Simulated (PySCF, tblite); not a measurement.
# C₇H₁₀BF₃: geometry, infrared bands and NMR shifts

Aim: predict the infrared bands and NMR shifts of C₇H₁₀BF₃ (`FC(F)=C(F)B1CCCCC1`).

Programs: tblite 0.8.0 and PySCF 2.14.0, with density-fitted response routines of our own. Each step states its level of theory. These are calculated values for one molecule in the gas phase, unless marked as measured. Atoms count from 0, in the outputs and in this text.

## (1) Starting geometry

21 atoms, charge 0, multiplicity 1; geometry from: force field or distance geometry start.

Bonds of the start (Å): F0–C1 1.35, C1–F2 1.37, C1–C3 1.34, C3–F4 1.37, C3–B5 1.59, B5–C6 1.60, C6–C7 1.53, C7–C8 1.53, C8–C9 1.53, C9–C10 1.54, C10–B5 1.61, C6–H11 1.11, C6–H12 1.12, C7–H13 1.11, C7–H14 1.12, C8–H15 1.12, C8–H16 1.11, C9–H17 1.12, C9–H18 1.11, C10–H19 1.11, C10–H20 1.12.

## (2) Geometry optimisation with GFN2-xTB

What the job is given:

```
{"job": {"kind": "relax", "xc": "GFN2-xTB", "basis": "xTB"}, "charge": 0, "multiplicity": 1}
F      3.085500     1.506900     0.318200
C      3.289400     0.206700     0.013100
F      4.587300    -0.243000    -0.033200
C      2.288900    -0.657400    -0.184000
F      2.601600    -1.968600    -0.404600
B      0.746500    -0.282900    -0.137200
C     -0.297800    -1.451700     0.166900
C     -1.715900    -1.069700    -0.249700
C     -2.129700     0.298500     0.287500
C     -1.235200     1.400100    -0.284200
C      0.237100     1.219500     0.111400
H      0.000300    -2.381600    -0.365000
H     -0.285900    -1.663500     1.271400
H     -2.424800    -1.842300     0.126600
H     -1.797600    -1.068400    -1.362300
H     -3.189000     0.507400     0.003100
H     -2.080700     0.310600     1.400600
H     -1.316600     1.400700    -1.398100
H     -1.585700     2.392500     0.082600
H      0.850400     1.930100    -0.484400
H      0.363100     1.473000     1.193400
```

Started as:

```
> OMP_NUM_THREADS=1 python probes_run.py task.json out
```

One launch serves the whole session: the jobs run in the order shown.

Log:

```text
step      E/eV     max force
  0    -965.40733    1.809
  1    -965.59867    1.104
  2    -965.73499    0.709
  3    -965.76667    0.532
  4    -965.77572    0.217
  5    -965.77866    0.175
  6    -965.78343    0.158
  7    -965.78474    0.124
  8    -965.78635    0.103
  9    -965.78736    0.091
 10    -965.78822    0.079
 11    -965.78877    0.070
 12    -965.78922    0.052
 13    -965.78966    0.056
 14    -965.79023    0.069
 15    -965.79102    0.084
 16    -965.79192    0.076
 17    -965.79266    0.069
 18    -965.79314    0.057
 19    -965.79346    0.043
 20    -965.79376    0.038
 21    -965.79404    0.037
 22    -965.79429    0.040
 23    -965.79455    0.043
 24    -965.79484    0.039
 25    -965.79509    0.033
 26    -965.79527    0.031
 27    -965.79540    0.031
 28    -965.79554    0.030
 29    -965.79570    0.026
 30    -965.79583    0.025
 31    -965.79591    0.017
 32    -965.79596    0.019
 33    -965.79602    0.018
 34    -965.79611    0.027
 35    -965.79621    0.028
 36    -965.79630    0.023
 37    -965.79639    0.025
 38    -965.79652    0.033
 39    -965.79673    0.044
 40    -965.79705    0.056
 41    -965.79738    0.044
 42    -965.79764    0.037
 43    -965.79786    0.040
 44    -965.79812    0.041
 45    -965.79846    0.051
 46    -965.79881    0.040
 47    -965.79911    0.031
 48    -965.79931    0.027
 49    -965.79944    0.023
 50    -965.79952    0.016
 51    -965.79956    0.014
 52    -965.79960    0.015
 53    -965.79964    0.013
 54    -965.79967    0.011
 55    -965.79970    0.012
 56    -965.79974    0.015
 57    -965.79979    0.017
 58    -965.79984    0.016
 59    -965.79990    0.019
 60    -965.79995    0.020
 61    -965.80003    0.020
 62    -965.80011    0.020
 63    -965.80016    0.015
 64    -965.80020    0.013
 65    -965.80024    0.015
 66    -965.80029    0.016
 67    -965.80032    0.013
 68    -965.80035    0.013
 69    -965.80037    0.012
 70    -965.80041    0.015
 71    -965.80045    0.019
 72    -965.80050    0.015
 73    -965.80054    0.015
 74    -965.80056    0.014
 75    -965.80059    0.011
 76    -965.80060    0.008
```

Along the way: (not every step is listed)

```tsv
step	energy from step 0 (eV)	largest force (eV/Å)
0	0.0000	1.8093
1	-0.1913	1.1038
2	-0.3277	0.7094
3	-0.3593	0.5319
4	-0.3684	0.2172
5	-0.3713	0.1750
6	-0.3761	0.1576
7	-0.3774	0.1238
8	-0.3790	0.1033
14	-0.3829	0.0687
20	-0.3864	0.0377
26	-0.3879	0.0314
32	-0.3886	0.0189
38	-0.3892	0.0326
44	-0.3908	0.0406
50	-0.3922	0.0164
56	-0.3924	0.0152
62	-0.3928	0.0200
68	-0.3930	0.0128
71	-0.3931	0.0191
72	-0.3932	0.0152
73	-0.3932	0.0149
74	-0.3932	0.0140
75	-0.3933	0.0108
76	-0.3933	0.0081
```

Close pairs (by a distance rule), those that changed most:

```tsv
bond	before (Å)	after (Å)	change (Å)
C1–F2	1.374	1.324	-0.050
B5–C10	1.606	1.571	-0.035
C3–B5	1.588	1.561	-0.027
C6–H12	1.125	1.097	-0.027
F0–C1	1.351	1.324	-0.027
B5–C6	1.597	1.570	-0.027
C9–H17	1.117	1.092	-0.025
C8–H15	1.117	1.092	-0.024
```

The end geometry stands in the next job.

## (3) Infrared spectrum with GFN2-xTB

What the job is given:

```
{"job": {"kind": "ir", "xc": "GFN2-xTB", "basis": "xTB"}, "charge": 0, "multiplicity": 1}
F      3.193157     1.497288     0.133336
C      3.292509     0.180684     0.036282
F      4.569062    -0.170720     0.024024
C      2.243510    -0.643757    -0.028304
F      2.570219    -1.962891    -0.113885
B      0.727752    -0.273058    -0.007658
C     -0.303250    -1.454831     0.062326
C     -1.748052    -1.064538    -0.267223
C     -2.107594     0.293925     0.327886
C     -1.246880     1.397994    -0.279948
C      0.237246     1.217110     0.067084
H     -0.004445    -2.311628    -0.545930
H     -0.269441    -1.824517     1.095009
H     -2.436492    -1.826308     0.104933
H     -1.867531    -1.015473    -1.351636
H     -3.161403     0.507429     0.136174
H     -1.961376     0.270111     1.409992
H     -1.364142     1.377588    -1.365495
H     -1.595488     2.372154     0.069376
H      0.832409     1.904804    -0.535941
H      0.391310     1.545579     1.101681
```

Log:

```text
mode    cm-1     km/mol
  1      31.6      0.02
  2      52.1      1.73
  3     107.7      0.39
  4     124.6      0.34
  5     162.8      1.12
  6     203.0      3.43
  7     256.6      2.42
  8     289.8      5.17
  9     318.9      2.44
 10     322.1      0.42
 11     405.4      4.64
 12     412.9      8.05
 13     471.7      8.20
 14     479.9      1.04
 15     529.0      8.34
 16     587.1     10.66
 17     621.3      0.71
 18     667.0     23.33
 19     807.2     64.37
 20     861.2     89.65
 21     879.5      1.78
 22     899.3     32.10
 23     952.5     45.93
 24     969.1     20.50
 25    1011.8     24.59
 26    1046.9      7.89
 27    1062.4    139.48
 28    1094.8      3.89
 29    1127.4     18.74
 30    1154.9     20.40
 31    1179.9     18.09
 32    1184.0    158.28
 33    1198.8     26.02
 34    1210.1    169.70
 35    1233.5      0.22
 36    1250.5     24.56
 37    1302.9     23.81
 38    1319.6     53.41
 39    1340.6      4.61
 40    1355.1      0.88
 41    1356.5      1.32
 42    1444.4     18.42
 43    1449.0     13.18
 44    1487.6      0.52
 45    1493.8      1.84
 46    1506.4      0.16
 47    1686.0    401.91
 48    2913.5     12.77
 49    2924.6     15.87
 50    2965.1     20.38
 51    2966.3     31.74
 52    2969.6     22.09
 53    2977.7     13.36
 54    2983.5     40.15
 55    2985.8    101.73
 56    2988.1    107.79
 57    2993.0     52.96
```

The strongest bands and the atoms that carry them (share of the mass-weighted mode):

```tsv
cm⁻¹	km/mol	atoms
807	64.4	C10 16 %, C6 16 %, B5 15 %, H19 10 %
861	89.7	B5 23 %, C8 13 %
1062	139.5	C3 34 %, C1 15 %, F4 14 %, F2 11 %
1184	158.3	C3 32 %, C1 18 %, B5 12 %
1210	169.7	C1 38 %, C3 17 %, B5 13 %
1686	401.9	C1 58 %, C3 39 %
2986	101.7	H16 39 %, H15 38 %, H18 11 %
2988	107.8	H14 43 %, H13 17 %
```

## (4) Nuclear shieldings: PBE0/pcSseg-1

Settings changed since step 3:

```diff
@@ -1,2 +1,2 @@
-{"job": {"kind": "ir", "xc": "GFN2-xTB", "basis": "xTB"}, "charge": 0, "multiplicity": 1}
+{"job": {"kind": "nmr", "xc": "PBE0", "basis": "pcSseg-1"}, "charge": 0, "multiplicity": 1}
 F      3.193157     1.497288     0.133336
```

Method: GIAO PBE0/pcSseg-1 NMR shielding, non-relativistic, gas phase.

Log:

```text
coarse grid: 18152 points
cycle   1  E = -596.1809254868  dE =  1.592e+00  |g| = 8.738e-01  |ddm| = 4.113e+00
cycle   2  E = -595.9665598357  dE =  2.144e-01  |g| = 1.388e+00  |ddm| = 1.543e+00
cycle   3  E = -596.3372741560  dE = -3.707e-01  |g| = 1.314e-01  |ddm| = 1.005e+00
cycle   4  E = -596.3396824324  dE = -2.408e-03  |g| = 8.237e-02  |ddm| = 1.715e-01
cycle   5  E = -596.3410696102  dE = -1.387e-03  |g| = 1.433e-02  |ddm| = 7.188e-02
cycle   6  E = -596.3410996068  dE = -3.000e-05  |g| = 7.036e-03  |ddm| = 1.451e-02
cycle   7  E = -596.3411103998  dE = -1.079e-05  |g| = 8.292e-04  |ddm| = 6.244e-03
cycle   8  E = -596.3411105132  dE = -1.135e-07  |g| = 4.132e-04  |ddm| = 9.547e-04
final grid: 178200 points
cycle   9  E = -596.4231096141  dE = -6.792e-05  |g| = 9.684e-03  |ddm| = 3.817e-02
cycle  10  E = -596.4230959979  dE =  1.362e-05  |g| = 1.286e-02  |ddm| = 1.793e-02
cycle  11  E = -596.4231320374  dE = -3.604e-05  |g| = 1.158e-03  |ddm| = 1.003e-02
cycle  12  E = -596.4231322342  dE = -1.968e-07  |g| = 3.321e-04  |ddm| = 9.539e-04
cycle  13  E = -596.4231322512  dE = -1.703e-08  |g| = 1.101e-04  |ddm| = 3.045e-04
cycle  14  E = -596.4231322538  dE = -2.615e-09  |g| = 2.876e-05  |ddm| = 1.058e-04
cycle  15  E = -596.4231322540  dE = -1.596e-10  |g| = 1.010e-05  |ddm| = 2.754e-05
converged SCF energy = -596.4231322540

GIAO shielding tensors (ppm)
atom      isotropic    diamagn.    paramagn.     s11        s22        s33       span
  0 F      262.117     475.522    -213.404    243.618    256.264    286.470     42.852
  1 C       10.384     249.260    -238.876    -59.125     38.228     52.048    111.172
  2 F      245.541     466.339    -220.798    201.756    265.046    269.821     68.065
  3 C       41.965     256.678    -214.713     12.505     32.760     80.629     68.124
  4 F      378.301     470.992     -92.691    303.814    371.956    459.132    155.318
  5 B       26.755     187.956    -161.201    -47.076      7.828    119.512    166.587
  6 C      162.006     252.145     -90.139    140.947    159.157    185.913     44.967
  7 C      159.468     246.153     -86.685    149.019    159.704    169.680     20.661
  8 C      155.856     247.801     -91.946    152.107    155.971    159.489      7.383
  9 C      159.395     246.164     -86.768    148.729    159.333    170.124     21.396
 10 C      162.128     253.209     -91.080    147.396    157.137    181.853     34.457
 11 H       29.465      30.820      -1.354     23.666     29.419     35.311     11.645
 12 H       30.594      30.711      -0.117     25.545     29.950     36.287     10.742
 13 H       29.644      29.372       0.272     24.224     28.271     36.437     12.212
 14 H       30.357      30.627      -0.270     26.270     28.874     35.927      9.658
 15 H       29.791      29.193       0.598     24.707     28.005     36.661     11.954
 16 H       30.488      31.099      -0.611     26.947     28.904     35.613      8.667
 17 H       30.375      30.939      -0.564     26.292     28.966     35.868      9.576
 18 H       29.667      29.883      -0.217     24.259     28.411     36.329     12.070
 19 H       29.821      32.212      -2.391     23.701     29.745     36.017     12.316
 20 H       30.649      31.742      -1.092     25.504     30.309     36.135     10.631
```

It took 52 s on 1 thread of Intel Xeon Platinum 8488C, shared host; peak memory 1.1 GiB.

The references, computed at this level on geometries of the same kind, shield at (ppm): 1H TMS 31.72, 13C TMS 186.9, 19F CFCl3 170.9, 11B BF3·OEt2 100.1. Their shielding less the atom's gives the shift. The references are single molecules in the gas phase, so shifts against H2O, NH3, PH3, H3PO4 or CFCl3 are not on the usual liquid scales and can be off by tens of ppm. Atoms listed in one row are averaged.

```tsv
atoms	environment	σ (ppm)	δ (ppm)	δ scaled to CDCl3
C1	fully substituted alkene carbon	10.4	176.5	170.4
C3	fully substituted alkene carbon	42.0	145.0	139.6
C8	sp3 CH2 in a ring	155.9	31.1	28.4
C7, C9	sp3 CH2 in a ring	159.4	27.5	24.9
C6, C10	sp3 CH2 bonded to B	162.1	24.9	22.3
H13, H14, H17, H18	hydrogen on an sp3 CH2 in a ring	30.01	1.71	1.71
H11, H12, H19, H20	hydrogen on an sp3 CH2 bonded to B	30.13	1.58	1.60
H15, H16	hydrogen on an sp3 CH2 in a ring	30.14	1.58	1.59
F2	vinylic fluorine	245.5	-74.6	–
F0	vinylic fluorine	262.1	-91.2	–
F4	vinylic fluorine	378.3	-207.4	–
B5	boron bonded to 3 C, in a 6-membered ring	26.8	73.3	–
```

The scaled column applies a straight-line fit of computed shieldings to shifts measured in CDCl3, and one for carbons that bear F (root-mean-square error 0.16 ppm for H, 1.9 ppm for C).

The run also stored atomic charges by several schemes (e):

```tsv
atoms	Mulliken	IAO	Hirshfeld	ESP fit
F0	-0.23	-0.23	-0.04	-0.17
C1	0.60	0.56	0.18	0.46
F2	-0.22	-0.22	-0.06	-0.13
C3	-0.08	0.06	-0.03	-0.27
F4	-0.30	-0.27	-0.09	-0.14
B5	0.57	0.26	0.17	0.35
C6, C10	-0.48	-0.41	-0.15	-0.14
C7, C9	-0.20	-0.24	-0.07	-0.03
C8	-0.24	-0.26	-0.07	0.00
```

Mayer bond orders: F0–C1 1.01, C1–F2 1.04, C1–C3 1.69, C3–F4 0.86, C3–B5 0.96, B5–C6 0.99, C6–C7 1.05, C7–C8 1.04, C8–C9 1.04, C9–C10 1.04, C10–B5 1.00.

Ring of atoms B5, C6, C7, C8, C9, C10: NICS(0) 1.5, NICS(1) -1.2, NICS(1)zz 3.3 ppm (means of both faces).

## (5) Summary of results

| quantity | value |
| --- | --- |
| strongest single infrared mode (GFN2-xTB) | 1686 cm⁻¹, 402 km/mol |
| zero-point energy (GFN2-xTB) | 100.9 kcal/mol |
| 13C shifts against TMS (PBE0/pcSseg-1, means over atoms taken as alike) | 176.5, 145.0, 31.1, 27.5, 24.9 ppm |
| 1H shifts against TMS (PBE0/pcSseg-1, means over atoms taken as alike) | 1.71, 1.58, 1.58 ppm |
| 19F shifts against CFCl3 (PBE0/pcSseg-1) | -74.6, -91.2, -207.4 ppm |
| 11B shifts against BF3·OEt2 (PBE0/pcSseg-1) | 73.3 ppm |

**Reading.** Over 76 steps the energy fell by 0.393 eV; of the close pairs, C1–F2 changed most, 1.374 to 1.324 Å. All 57 modes are real, so the xTB geometry is a minimum. The strongest single mode, at 1686 cm⁻¹, moves mainly C1 and C3. GFN2-xTB is a fitted tight-binding method: band positions and strengths are rough. Its intensities can rank the bands wrongly. At PBE0/pcSseg-1: The largest span, 167 ppm, is at B5, where the paramagnetic term is -161 ppm.
